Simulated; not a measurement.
**W2Se3: a trial structure relaxed**

Where does W2Se3 go from the start given, A-type sesquioxide type (P-3m1, No. 164)?

Computed with an electronic-structure code (DFT PBE, scalar-relativistic, plane waves, PAW, unless a step's input says otherwise).

1 further run of the same task is left out (set aside as unsound or not needed).

## (1) Starting point

The structure is trigonal, space group P-3m1 (No. 164). Conventional cell: a = 4.311 Å, b = 4.311 Å, c = 6.707 Å, α = 90.00°, β = 90.00°, γ = 120.00°. W (site symmetry 3m) is surrounded by 7 Se at 2.60 to 2.98 Å. Se (site symmetry -3m) is surrounded by 6 W at 2.98 Å. Se (site symmetry 3m) has 4 W at 2.60 to 2.68 Å as nearest neighbours.

As a file:

```cif
data_structure
_symmetry_space_group_name_H-M 'P 1'
_symmetry_Int_Tables_number 1
_cell_length_a 4.3110
_cell_length_b 4.3110
_cell_length_c 6.7072
_cell_angle_alpha 90.000
_cell_angle_beta 90.000
_cell_angle_gamma 120.000
_cell_volume 107.95
loop_
_atom_site_label
_atom_site_type_symbol
_atom_site_fract_x
_atom_site_fract_y
_atom_site_fract_z
_atom_site_occupancy
W1 W 0.33333 0.66667 0.24500 1
W2 W 0.66667 0.33333 0.75500 1
Se1 Se 0.00000 0.00000 0.00000 1
Se2 Se 0.33333 0.66667 0.64500 1
Se3 Se 0.66667 0.33333 0.35500 1
```

## (2) Quick check of gap, pressure and forces

input.yaml reads:

```yaml
crystal:
  lattice:
    - [4.3110163543, 0.0, 0.0]
    - [-2.1555081772, 3.733449679, 0.0]
    - [0.0, 0.0, 6.7072411807]
  atoms:
    - { symbol: W, position: [0.3333333333, 0.6666666667, 0.245] }
    - { symbol: W, position: [0.6666666667, 0.3333333333, 0.755] }
    - { symbol: Se, position: [0.0, 0.0, 0.0] }
    - { symbol: Se, position: [0.3333333333, 0.6666666667, 0.645] }
    - { symbol: Se, position: [0.6666666667, 0.3333333333, 0.355] }
basis:
  ecutwfc: 420
kpoints:
  mp_grid: { grid: [6, 6, 4] }
hamiltonian:
  xc: pbe
scf:
  occupations: { method: gaussian, width: 0.1 }
  lower_state_search: "off"
output:
  forces: true
  stress: true
  eigenvalues: true
```

On the command line:

```console
$ dft run input.yaml --threads 1 --pin off --max-ram 2560MiB --backend cpu --events-out ev --progress --plain --runs-dir out
```

The log of the run (excerpt; [...] marks lines left out):

```text
[...]
SCF converged after 7 iterations
Free energy (F): -37173.581348 eV
[...]
E sigma→0 (E₀):  -37173.563227 eV
Entropy (-TS):   -0.036243 eV (-7.249 meV/atom)
Fermi energy:    12.840538 eV
[...]
--- Forces (eV/Å), atoms counted from 1 ---
  atom   1  W     -0.00000000     0.00000000     0.06502105
  atom   2  W      0.00000000     0.00000000    -0.06502105
  atom   3  Se    -0.00000000     0.00000000     0.00000000
  atom   4  Se    -0.00000000     0.00000000    -0.36410126
  atom   5  Se     0.00000000    -0.00000000     0.36410126
[...]
--- Stress (GPa, compression-positive) ---
       -9.802489       0.000000      -0.000000
       -0.000000      -9.802489       0.000000
       -0.000000       0.000000      -9.396409
  P = ⅓ Tr σ = -9.6671 GPa (-96.671 kbar)
--- Band table (eV; the first three rows and the last of 24) ---
[...]
```

Wall time 6.1 s (1 thread of Intel Xeon Platinum 8488C (Sapphire Rapids), shared host); peak memory 0.45 GiB.

Read-out: pressure -9.7 GPa, largest force 0.36 eV/Å, gap on this mesh none (metal). With stress or forces this large, a rough relaxation on a coarse mesh goes ahead of the careful one.

## (3) Coarse relaxation

Edit input.yaml of step 2 so:

```diff
@@ -6,4 +6,4 @@
   atoms:
-    - { symbol: W, position: [0.3333333333, 0.6666666667, 0.245] }
-    - { symbol: W, position: [0.6666666667, 0.3333333333, 0.755] }
+    - { symbol: W, position: [0.3333333333, 0.6666666667, 0.245], spin: 0.84 }
+    - { symbol: W, position: [0.6666666667, 0.3333333333, 0.755], spin: 0.84 }
     - { symbol: Se, position: [0.0, 0.0, 0.0] }
@@ -24 +24,9 @@
   eigenvalues: true
+  populations: true
+magnetization:
+  spin_polarized: true
+relax:
+  adjacent_minimum: "off"
+  f_tol: 0.04
+  max_steps: 70
+  cell: { stress_tol: 0.4 }
```

On the command line:

```console
$ dft run input.yaml --threads 1 --pin off --max-ram 2560MiB --backend cpu --events-out ev --progress --plain --runs-dir out
```

The log of the run:

```text
Warning: RAYON_NUM_THREADS=1 ignored (pool sized by the plan → 1); use --threads N
Engine: dft, x86_64-unknown-linux-gnu
Pseudopotentials: kind: paw
Pseudopotential: W, paw, valence charge 14, recommended cutoff 420 eV (normal), W.paw
Pseudopotential: Se, paw, valence charge 16, recommended cutoff 420 eV (normal), Se.paw
Functional definition: PBE
  parameter kappa = 0.804
  parameter beta = 0.06672455060314922
  exchange = pbe_x(kappa = kappa, mu = beta*pi^2/3)
  correlation = pbe_c(beta = beta)
Crystal: 5 atoms, lattice volume = 107.953 Å³
Basis set: ecut = 420 eV, 2129 PW (Γ), exchange–correlation on 60×60×90 points (8 copies of the dense FFT grid, shifted against one another)
Bands: 47, of which v1, the nominal top of the filled ones, is band 38 counted from 1 (37 counted from 0)
Symmetry: 12 space group operations
Space group: P-3m1 (ITA 164), of the structure as read, at distance tolerance 4.8e-5 Å
Magnetic group: BNS 164.85 (UNI 1315), of the structure as read, at distance tolerance 4.8e-5 Å
k-points: 24 of 144
Non-local potential: W, projectors of the file, l = 0: 3, l = 1: 2, l = 2: 2, l = 3: 1
Non-local potential: Se, projectors of the file, l = 0: 2, l = 1: 2, l = 2: 3, l = 3: 1
PAW form: soft (Blöchl's): semilocal exchange-correlation on the pseudo side does not see the compensation charge
PAW one-centre angular grid: W, 590 points (default); XC on 64 Gauss nodes
PAW one-centre angular grid: Se, 590 points (default); XC on 64 Gauss nodes
Initial density: superposition of atomic densities (chi_scale 0.1, normalization cell)
Starting moments: Σ|m| = 1.68 μB on 2 of 5 sites
Initial wavefunctions: pseudopotential atomic-orbital guess
Functional: x = pbe(κ = 0.804, μ = 0.2195149727645171), c = pbe(β = 0.06672455060314922)
iter 1 solved again at ethr=1.50e-3 eV; its pass at ethr=3.10e-3 eV (dr2=1.14e0 eV) is discarded
SCF iter   1: F=—  HF=-37173.683135 eV  |F-HF|=—  |Δ(HF+E_count)|=         —  Δρ=2.69e-2 (↑2.69e-2 ↓1.98e-2)  dr2=1.15e0  dr2_m=2.04e-1  M=1.152 μB ∫|m|=1.257 μB  β_m=0.30  ethr=1.50e-3  ⟨swp⟩=1.0  Hψ=11199  notcnv=0
preconditioner: auto → Kerker (q_TF=auto, 2.573 Å⁻¹)  [metal: Δε(μ)=0.010 eV  Ē_g=7.778 eV  σ=0.100 eV  W_gap=0.06  n_scr=34 (ndim 8)  ℏωp=19.6 eV  f_vac=0.013  D(μ)=7.95/eV (n_scr^D=96)]
spin=Collinear: Kerker preconditioning applied to the charge; magnetization (m = ρ↑ − ρ↓) channel mixes plain (no charge-response kernel on spin).
SCF iter   2: F=—  HF=-37173.645131 eV  |F-HF|=—  |Δ(HF+E_count)|=   3.80e-2  Δρ=1.94e-2 (↑1.94e-2 ↓1.50e-2)  dr2=6.47e-1  dr2_m=1.00e-1  M=1.214 μB ∫|m|=1.321 μB  β_m=0.30  ethr=1.50e-3  ⟨swp⟩=1.5  Hψ=2435  notcnv=0
SCF iter   3: F=—  HF=-37173.595728 eV  |F-HF|=—  |Δ(HF+E_count)|=   4.94e-2  Δρ=8.64e-3 (↑6.94e-3 ↓8.64e-3)  dr2=9.73e-2  dr2_m=4.65e-2  M=1.280 μB ∫|m|=1.392 μB  β_m=0.30  ethr=8.52e-4  ⟨swp⟩=2.0  Hψ=2877  notcnv=0
SCF iter   4: F=—  HF=-37173.594655 eV  |F-HF|=—  |Δ(HF+E_count)|=   1.07e-3  Δρ=5.32e-3 (↑4.93e-3 ↓5.32e-3)  dr2=1.08e-2  dr2_m=2.40e-2  M=1.336 μB ∫|m|=1.447 μB  β_m=1.00  ethr=1.28e-4  ⟨swp⟩=2.4  Hψ=3473  notcnv=0  defer=64
SCF iter   5: F=—  HF=-37173.616151 eV  |F-HF|=—  |Δ(HF+E_count)|=   2.15e-2  Δρ=3.18e-3 (↑2.80e-3 ↓3.18e-3)  dr2=6.58e-3  dr2_m=7.28e-3  M=1.583 μB ∫|m|=1.702 μB  β_m=1.00  ethr=1.43e-5  ⟨swp⟩=2.0  Hψ=3230  notcnv=0  defer=64
SCF iter   6: F=—  HF=-37173.632546 eV  |F-HF|=—  |Δ(HF+E_count)|=   1.64e-2  Δρ=3.01e-3 (↑3.01e-3 ↓2.96e-3)  dr2=8.54e-4  dr2_m=8.65e-3  M=1.860 μB ∫|m|=1.993 μB  β_m=1.00  ethr=8.66e-6  ⟨swp⟩=2.1  Hψ=3490  notcnv=0  defer=64
SCF iter   7: F=—  HF=-37173.646107 eV  |F-HF|=—  |Δ(HF+E_count)|=   1.36e-2  Δρ=2.17e-3 (↑2.17e-3 ↓2.09e-3)  dr2=6.92e-4  dr2_m=4.37e-3  M=2.042 μB ∫|m|=2.201 μB  β_m=1.00  ethr=1.12e-6  ⟨swp⟩=2.2  Hψ=4023  notcnv=0  defer=64
SCF iter   8: F=—  HF=-37173.652536 eV  |F-HF|=—  |Δ(HF+E_count)|=   6.43e-3  Δρ=9.83e-4 (↑9.83e-4 ↓8.92e-4)  dr2=3.14e-4  dr2_m=8.26e-4  M=2.104 μB ∫|m|=2.292 μB  β_m=1.00  ethr=9.10e-7  ⟨swp⟩=2.0  Hψ=3973  notcnv=0  defer=64
SCF iter   9: F=—  HF=-37173.654385 eV  |F-HF|=—  |Δ(HF+E_count)|=   1.85e-3  Δρ=4.46e-4 (↑3.91e-4 ↓4.46e-4)  dr2=1.48e-4  dr2_m=1.55e-4  M=2.128 μB ∫|m|=2.332 μB  β_m=0.30  ethr=4.13e-7  ⟨swp⟩=2.0  Hψ=3962  notcnv=0  defer=64
Mixer restart at iter 9: flushing history
spin-set hold released at iteration 9 (site moments contracting): the magnetisation degrees of freedom join the quasi-Newton model from the next iteration; the mixer history was flushed
SCF iter  10: F=—  HF=-37173.655135 eV  |F-HF|=—  |Δ(HF+E_count)|=   7.50e-4  Δρ=3.88e-4 (↑3.54e-4 ↓3.88e-4)  dr2=1.18e-4  dr2_m=1.23e-4  M=2.133 μB ∫|m|=2.339 μB  β_m=0.65  ethr=1.94e-7  ⟨swp⟩=2.0  Hψ=2343  notcnv=0  defer=64
SCF iter  11: F=—  HF=-37173.656051 eV  |F-HF|=—  |Δ(HF+E_count)|=   9.15e-4  Δρ=1.74e-4 (↑1.47e-4 ↓1.74e-4)  dr2=3.99e-5  dr2_m=2.22e-5  M=2.150 μB ∫|m|=2.366 μB  β_m=0.82  ethr=1.55e-7  ⟨swp⟩=2.0  Hψ=4011  notcnv=0  defer=64
SCF iter  12: F=—  HF=-37173.656085 eV  |F-HF|=—  |Δ(HF+E_count)|=   3.40e-5  Δρ=7.85e-5 (↑7.85e-5 ↓4.90e-5)  dr2=1.77e-5  dr2_m=2.91e-6  M=2.156 μB ∫|m|=2.375 μB  β_m=0.83  ethr=5.26e-8  ⟨swp⟩=2.1  Hψ=3930  notcnv=0  defer=85
SCF iter  13: F=—  HF=-37173.656089 eV  |F-HF|=—  |Δ(HF+E_count)|=   4.42e-6  Δρ=1.54e-5 (↑1.54e-5 ↓1.41e-5)  dr2=2.33e-6  dr2_m=9.75e-8  M=2.160 μB ∫|m|=2.381 μB  β_m=0.92  ethr=2.32e-8  ⟨swp⟩=2.0  Hψ=3655  notcnv=0  defer=85
SCF iter  14: F=—  HF=-37173.656090 eV  |F-HF|=—  |Δ(HF+E_count)|=   3.55e-7  Δρ=1.14e-5 (↑7.94e-6 ↓1.14e-5)  dr2=6.75e-7  dr2_m=5.61e-8  M=2.160 μB ∫|m|=2.382 μB  β_m=0.96  ethr=3.06e-9  ⟨swp⟩=2.0  Hψ=2720  notcnv=0  defer=85
iter 15 did not close the SCF: its close was put off for a magnetic moment that had not settled (scf_convergence_deferred on its scf_iter line)
SCF iter  15: F=-37173.656090 eV  HF=-37173.656090 eV  |F-HF|=2.35e-8  |Δ(HF+E_count)|=   3.07e-7  Δρ=3.95e-6 (↑3.95e-6 ↓2.50e-6)  dr2=3.21e-8  dr2_m=5.80e-9  M=2.160 μB ∫|m|=2.381 μB  β_m=0.98  ethr=1.32e-10  ⟨swp⟩=7.7  Hψ=8508  notcnv=0
iter 16 did not close the SCF: its close was put off until two iterations running show no level that it waits for move by more than its bar (scf_convergence_deferred on its scf_iter line)
SCF iter  16: F=-37173.656090 eV  HF=-37173.656090 eV  |F-HF|=2.31e-9  |Δ(HF+E_count)|=   3.76e-8  Δρ=1.26e-6 (↑1.26e-6 ↓9.93e-7)  dr2=5.53e-9  dr2_m=5.61e-10  M=2.159 μB ∫|m|=2.381 μB  β_m=0.98  ethr=4.22e-11  ⟨swp⟩=2.0  Hψ=6610  notcnv=0
SCF iter  17: F=-37173.656090 eV  HF=-37173.656090 eV  |F-HF|=3.49e-10  |Δ(HF+E_count)|=   5.11e-9  Δρ=3.27e-7 (↑3.13e-7 ↓3.27e-7)  dr2=4.81e-10  dr2_m=3.66e-11  M=2.159 μB ∫|m|=2.381 μB  ethr=7.28e-12  ⟨swp⟩=1.1  Hψ=6392  notcnv=0
SCF 1 converged in 17 iterations: F = -37173.656090 eV  dr2 = 4.81e-10
relax step   1: F+E_penalty+E_count = -37173.65608992 eV  Δ(F+E_penalty+E_count) = +0.000e0 eV  max|allowed force component| = 3.662e-1 eV/Å  Δτ_max = 0.0000 Å  P = -8.467 GPa  Ω = 107.953 Å³  (17 SCF iters, dr2 threshold 1.00e-7 eV, accepted)
[... from here on, the SCF cycles and remarks between the steps are left out ...]
relax step   2: F+E_penalty+E_count = -37173.93675955 eV  Δ(F+E_penalty+E_count) = -2.807e-1 eV  max|allowed force component| = 9.552e-1 eV/Å  Δτ_max = 0.1009 Å  P = +6.336 GPa  Ω = 92.679 Å³  energy of the carried Pulay correction = +2.365e-3 eV  (13 SCF iters, dr2 threshold 5.00e-7 eV, accepted)
relax step   3: F+E_penalty+E_count = -37174.21352072 eV  Δ(F+E_penalty+E_count) = -2.768e-1 eV  max|allowed force component| = 1.471e0 eV/Å  Δτ_max = 0.0886 Å  P = +1.626 GPa  Ω = 94.004 Å³  energy of the carried Pulay correction = +2.146e-3 eV  (20 SCF iters, dr2 threshold 5.00e-7 eV, accepted)
relax step   4: F+E_penalty+E_count = -37174.88403219 eV  Δ(F+E_penalty+E_count) = -6.705e-1 eV  max|allowed force component| = 2.147e0 eV/Å  Δτ_max = 0.1690 Å  P = +0.768 GPa  Ω = 91.817 Å³  energy of the carried Pulay correction = +2.510e-3 eV  (19 SCF iters, dr2 threshold 5.00e-7 eV, accepted)
relax step   5: F+E_penalty+E_count = -37175.50480219 eV  Δ(F+E_penalty+E_count) = -6.208e-1 eV  max|allowed force component| = 1.225e0 eV/Å  Δτ_max = 0.1912 Å  P = +3.234 GPa  Ω = 89.094 Å³  energy of the carried Pulay correction = +2.974e-3 eV  (10 SCF iters, dr2 threshold 5.00e-7 eV, accepted)
relax step   6: F+E_penalty+E_count = -37175.55355003 eV  Δ(F+E_penalty+E_count) = -4.875e-2 eV  max|allowed force component| = 8.635e-1 eV/Å  Δτ_max = 0.1553 Å  P = +6.302 GPa  Ω = 88.550 Å³  energy of the carried Pulay correction = +3.068e-3 eV  (10 SCF iters, dr2 threshold 5.00e-7 eV, accepted)
relax step   7: F+E_penalty+E_count = -37175.51203874 eV  Δ(F+E_penalty+E_count) = +4.151e-2 eV  max|allowed force component| = 4.690e-1 eV/Å  Δτ_max = 0.1694 Å  P = +2.148 GPa  Ω = 93.095 Å³  energy of the carried Pulay correction = +2.296e-3 eV  (12 SCF iters, dr2 threshold 5.00e-7 eV, rejected (line search))
relax step   8: F+E_penalty+E_count = -37175.71078068 eV  Δ(F+E_penalty+E_count) = -1.572e-1 eV  max|allowed force component| = 3.993e-1 eV/Å  Δτ_max = 0.0845 Å  P = -1.966 GPa  Ω = 93.801 Å³  energy of the carried Pulay correction = +2.179e-3 eV  (13 SCF iters, accepted)
relax step   9: F+E_penalty+E_count = -37175.78370167 eV  Δ(F+E_penalty+E_count) = -7.292e-2 eV  max|allowed force component| = 6.466e-1 eV/Å  Δτ_max = 0.0844 Å  P = -0.446 GPa  Ω = 94.918 Å³  energy of the carried Pulay correction = +1.996e-3 eV  (11 SCF iters, dr2 threshold 5.00e-7 eV, accepted)
relax step  10: F+E_penalty+E_count = -37175.90362828 eV  Δ(F+E_penalty+E_count) = -1.199e-1 eV  max|allowed force component| = 5.222e-1 eV/Å  Δτ_max = 0.1497 Å  P = +4.828 GPa  Ω = 97.716 Å³  energy of the carried Pulay correction = +1.546e-3 eV  (10 SCF iters, dr2 threshold 5.00e-7 eV, accepted)
relax step  11: F+E_penalty+E_count = -37175.97901677 eV  Δ(F+E_penalty+E_count) = -7.539e-2 eV  max|allowed force component| = 1.028e-1 eV/Å  Δτ_max = 0.0459 Å  P = +4.006 GPa  Ω = 100.281 Å³  energy of the carried Pulay correction = +1.145e-3 eV  (11 SCF iters, dr2 threshold 5.00e-7 eV, accepted)
relax step  12: F+E_penalty+E_count = -37176.06316947 eV  Δ(F+E_penalty+E_count) = -8.415e-2 eV  max|allowed force component| = 7.934e-1 eV/Å  Δτ_max = 0.0926 Å  P = +2.498 GPa  Ω = 107.282 Å³  energy of the carried Pulay correction = +9.686e-5 eV  (12 SCF iters, dr2 threshold 5.00e-7 eV, accepted)
relax step  13: F+E_penalty+E_count = -37176.05154184 eV  Δ(F+E_penalty+E_count) = +1.163e-2 eV  max|allowed force component| = 6.899e-1 eV/Å  Δτ_max = 0.0485 Å  P = -4.001 GPa  Ω = 113.603 Å³  energy of the carried Pulay correction = -7.922e-4 eV  (10 SCF iters, dr2 threshold 5.00e-7 eV, rejected (line search))
relax step  14: F+E_penalty+E_count = -37176.10338475 eV  Δ(F+E_penalty+E_count) = -4.022e-2 eV  max|allowed force component| = 1.240e-1 eV/Å  Δτ_max = 0.0203 Å  P = +0.054 GPa  Ω = 109.325 Å³  energy of the carried Pulay correction = -1.961e-4 eV  (12 SCF iters, accepted)
relax step  15: F+E_penalty+E_count = -37176.12184773 eV  Δ(F+E_penalty+E_count) = -1.846e-2 eV  max|allowed force component| = 4.222e-2 eV/Å  Δτ_max = 0.0574 Å  P = +0.502 GPa  Ω = 111.731 Å³  energy of the carried Pulay correction = -5.343e-4 eV  (8 SCF iters, dr2 threshold 5.00e-7 eV, accepted)
relax step  16: F+E_penalty+E_count = -37176.13134241 eV  Δ(F+E_penalty+E_count) = -9.495e-3 eV  max|allowed force component| = 2.362e-2 eV/Å  Δτ_max = 0.0403 Å  P = +0.141 GPa  Ω = 114.711 Å³  energy of the carried Pulay correction = -9.429e-4 eV  (11 SCF iters, dr2 threshold 5.00e-7 eV, accepted)
relax step  17: F+E_penalty+E_count = -37176.13406620 eV  Δ(F+E_penalty+E_count) = -2.724e-3 eV  max|allowed force component| = 5.744e-2 eV/Å  Δτ_max = 0.0374 Å  P = +0.135 GPa  Ω = 117.164 Å³  energy of the carried Pulay correction = -1.271e-3 eV  (13 SCF iters, accepted)
relax step  18: F+E_penalty+E_count = -37176.13459348 eV  Δ(F+E_penalty+E_count) = -5.273e-4 eV  max|allowed force component| = 3.432e-3 eV/Å  Δτ_max = 0.0153 Å  P = +0.016 GPa  Ω = 118.224 Å³  energy of the carried Pulay correction = -1.411e-3 eV  (11 SCF iters, dr2 threshold 2.06e-7 eV, accepted)
relax step  19: F+E_penalty+E_count = -37176.13631777 eV  Δ(F+E_penalty+E_count) = -1.724e-3 eV  max|allowed force component| = 3.904e-3 eV/Å  Δτ_max = 0.0000 Å  P = +0.018 GPa  Ω = 118.224 Å³  stress off target by 3.49e-2 GPa  SCF on the basis re-selected at this cell (its energy is not comparable with the rows above)  (8 SCF iters)
basis re-selected at this cell: Δ(F+E_penalty+E_count) = -1.724e-3 eV, ΔP = +0.002 GPa vs the last step (what re-selecting the basis moved, of the pressure what is left beyond the Pulay correction that the steps carried, after the strain that the cell walked since its last selection, with what the two solves' SCF thresholds leave and, on support functions, any second-order correction that the steps lacked; it is no measure of the basis error at this ecutwfc). The dense FFT grid was sized anew with the basis: this SCF ran on 30×30×50 points, the steps before it on 30×30×45, so part of this shift can come from that change (see relax.cell in the input reference). This SCF's stress stands 3.49e-2 GPa from its target on what of the cell is left free (relax.cell.stress_tol is 4.00e-1 GPa) and its largest allowed force component is 3.90e-3 eV/Å (relax.f_tol is 4.00e-2 eV/Å): within both
SCF converged after 8 iterations
Magnetization: 0.0000 μB (38.0000 up, 38.0000 down)
Absolute magnetization: 0.0000 μB (∫|ρ↑−ρ↓|, with the PAW one-centre terms)
Spin contamination: 0.0000 ħ² per cell (⟨S²⟩ above its minimum at these occupations)
Per-site moments (μB) at R_I (Å): [(9.007026040311623e-7, 1.0565367823762757), (9.007026040351955e-7, 1.0565367823762748), (2.1829904586802932e-8, 1.0713054848175565), (-9.109513898116347e-8, 1.0565367823762757), (-9.109513914571819e-8, 1.0565367823762748)]
Free energy (F): -37176.136318 eV
Harris-Foulkes:  -37176.136318 eV  (|F-HF|=1.16e-10)
Internal energy: -37176.112094 eV  (E = F + TS)
E sigma→0 (E₀):  -37176.124206 eV
Entropy (-TS):   -0.024224 eV (-4.845 meV/atom)
Fermi energy:    11.506198 eV
--- Per-component energies (eV) ---
  E_band       = -1539.443504
  E_kinetic    = 1258.897131
  E_local      = -12369.115803  (includes V_loc(G=0)·N_el)
  E_nonlocal   = -1780.025453
  E_hartree    = 5860.767080
  E_xc         = -845.931897
  E_vxc        = -771.627711  (∫ρ·V_xc dr)
  E_paw        = -22862.442011  (= ΣΔE_a)
  E_vpaw       = 400.896349  (= ΣTr[D̂ρ^β])
  E_aug_tail   = -0.001917  (compensation charges beyond the density's cutoff)
  E_ewald      = -6438.259225
  E_smearing   = -0.024224  (= −TS)
  E_closure    = 0.000000  (closes the sum)
  Σ components = -37176.136318   (vs F -37176.136318, Δ=0.00e0)
--- Forces (eV/Å), atoms counted from 1 ---
  atom   1  W     -0.00000000     0.00000000    -0.00390395
  atom   2  W      0.00000000    -0.00000000     0.00390395
  atom   3  Se     0.00000000    -0.00000000     0.00000000
  atom   4  Se    -0.00000000     0.00000000     0.00246664
  atom   5  Se     0.00000000    -0.00000000    -0.00246664
  max |Σ_I F_I| component: 3.47e-17 eV/Å
--- Stress (GPa, compression-positive) ---
        0.010062      -0.000000      -0.000000
       -0.000000       0.010062       0.000000
       -0.000000       0.000000       0.034866
  P = ⅓ Tr σ = 0.0183 GPa (0.183 kbar)
--- Band table (eV; the first three rows and the last of 48) ---
  k-point 0 ↑: bands = ["-63.2642", "-63.2067", "-37.6782", "-37.6782", "-37.5838", "-37.5838", "-37.5542", "-37.1797", "-37.1792", "-37.1656", "-37.1656", "-37.1655", "-37.1655", "-37.1333", "-37.1333", "-37.1333", "-37.1333", "-27.6432", "-27.6423", "-27.6423", "-27.5199", "-27.3390", "-27.3390", "-4.8096", "-2.4950", "-1.5740", "3.9796", "3.9796", "5.9256", "6.9603", "6.9603", "6.9691", "8.6225", "9.0083", "9.0083", "9.3661", "9.3661", "12.1749", "12.5698", "12.5698", "12.8321", "13.2836", "13.3700", "13.3700", "15.9827", "16.0503", "16.0503"]
[... 3 lines left out ...]
--- Relaxed structure (18 steps of the walk, 16 accepted, 1 SCFs on fresh bases) ---
  F+E_penalty+E_count = -37176.13631777 eV   max|allowed force component| = 3.904e-3 eV/Å   (the final SCF, on the basis selected at the relaxed cell)
  cell:  # Å, volume = 118.2244 Å³
    - [4.348776100139697, 2.9120529294964206e-11, -1.8483379879465292e-32]
    - [-2.1743880500950676, 3.7661505780770375, 3.1013967785789916e-33]
    - [-1.745323077410174e-32, -1.4831431089731133e-32, 7.218423163345661]
  atoms:
    - { symbol: W, position: [0.3333333333333333, 0.6666666666666666, 0.09199759971373406] }
    - { symbol: W, position: [0.6666666666666666, 0.3333333333333333, 0.9080024002862659] }
    - { symbol: Se, position: [4.9662401545232295e-34, 2.4718196601692295e-34, 1.2414452470635106e-18] }
    - { symbol: Se, position: [0.3333333333333333, 0.6666666666666666, 0.7371692344808461] }
    - { symbol: Se, position: [0.6666666666666666, 0.3333333333333333, 0.26283076551915363] }
--- Löwdin populations: 5 sites ---
  site symbol       q [e]    m [muB]
     0      W     13.6225     0.0000
     1      W     13.6225     0.0000
     2     Se     15.9983     0.0000
     3     Se     16.1764    -0.0000
     4     Se     16.1764    -0.0000
  spilling = 0.005314 (of n_electrons = 76.000000)
```

It took 6.5 min on 1 thread of Intel Xeon Platinum 8488C (Sapphire Rapids), shared host; peak memory 0.56 GiB.

Relaxation path:

```csv
step,E - E(step 1) (eV/cell),largest force component (eV/Å),pressure (GPa),volume (Å³)
1,0.0000,0.3662,-8.47,107.95
2,-0.2807,0.9552,6.34,92.68
3,-0.5574,1.4712,1.63,94.00
4,-1.2279,2.1470,0.77,91.82
5,-1.8487,1.2249,3.23,89.09
6,-1.8975,0.8635,6.30,88.55
7,-1.8559,0.4690,2.15,93.09
8,-2.0547,0.3993,-1.97,93.80
9,-2.1276,0.6466,-0.45,94.92
10,-2.2475,0.5222,4.83,97.72
11,-2.3229,0.1028,4.01,100.28
12,-2.4071,0.7934,2.50,107.28
13,-2.3955,0.6899,-4.00,113.60
14,-2.4473,0.1240,0.05,109.32
15,-2.4658,0.0422,0.50,111.73
16,-2.4753,0.0236,0.14,114.71
17,-2.4780,0.0574,0.13,117.16
18,-2.4785,0.0034,0.02,118.22
19,-2.4802,0.0039,0.02,118.22
```

Step 1 is the start. Step 19 repeats the geometry before it on a plane-wave basis chosen anew for that cell, so its energy need not be comparable with the rows above. Steps 7, 13 were tried and not accepted.

|  | before | after | change |
| --- | --- | --- | --- |
| a (Å) | 4.311 | 4.349 | +0.9 % |
| b (Å) | 4.311 | 4.349 | +0.9 % |
| c (Å) | 6.707 | 7.218 | +7.6 % |
| volume (Å³/atom) | 21.59 | 23.64 | +9.5 % |
| shortest distance (Å) | 2.596 | 2.561 | -1.3 % |
| space group (0.01 Å) | P-3m1 | P-3m1 | same |

The end holds layers, chains or molecules that no bond joins, and this functional has no dispersion term, so the space between them comes out too large.

Forces and stress were held to the start's 12 operations: a distortion of lower symmetry was not tested.

Per atom:

```csv
atom,Löwdin electrons
W1,13.62
W2,13.62
Se3,16.00
Se4,16.18
Se5,16.18
```

The Löwdin counts miss 0.40 of the 76 electrons, which the atomic orbitals do not span, so they are no charges.

(Part 1 of 2 ends here.)
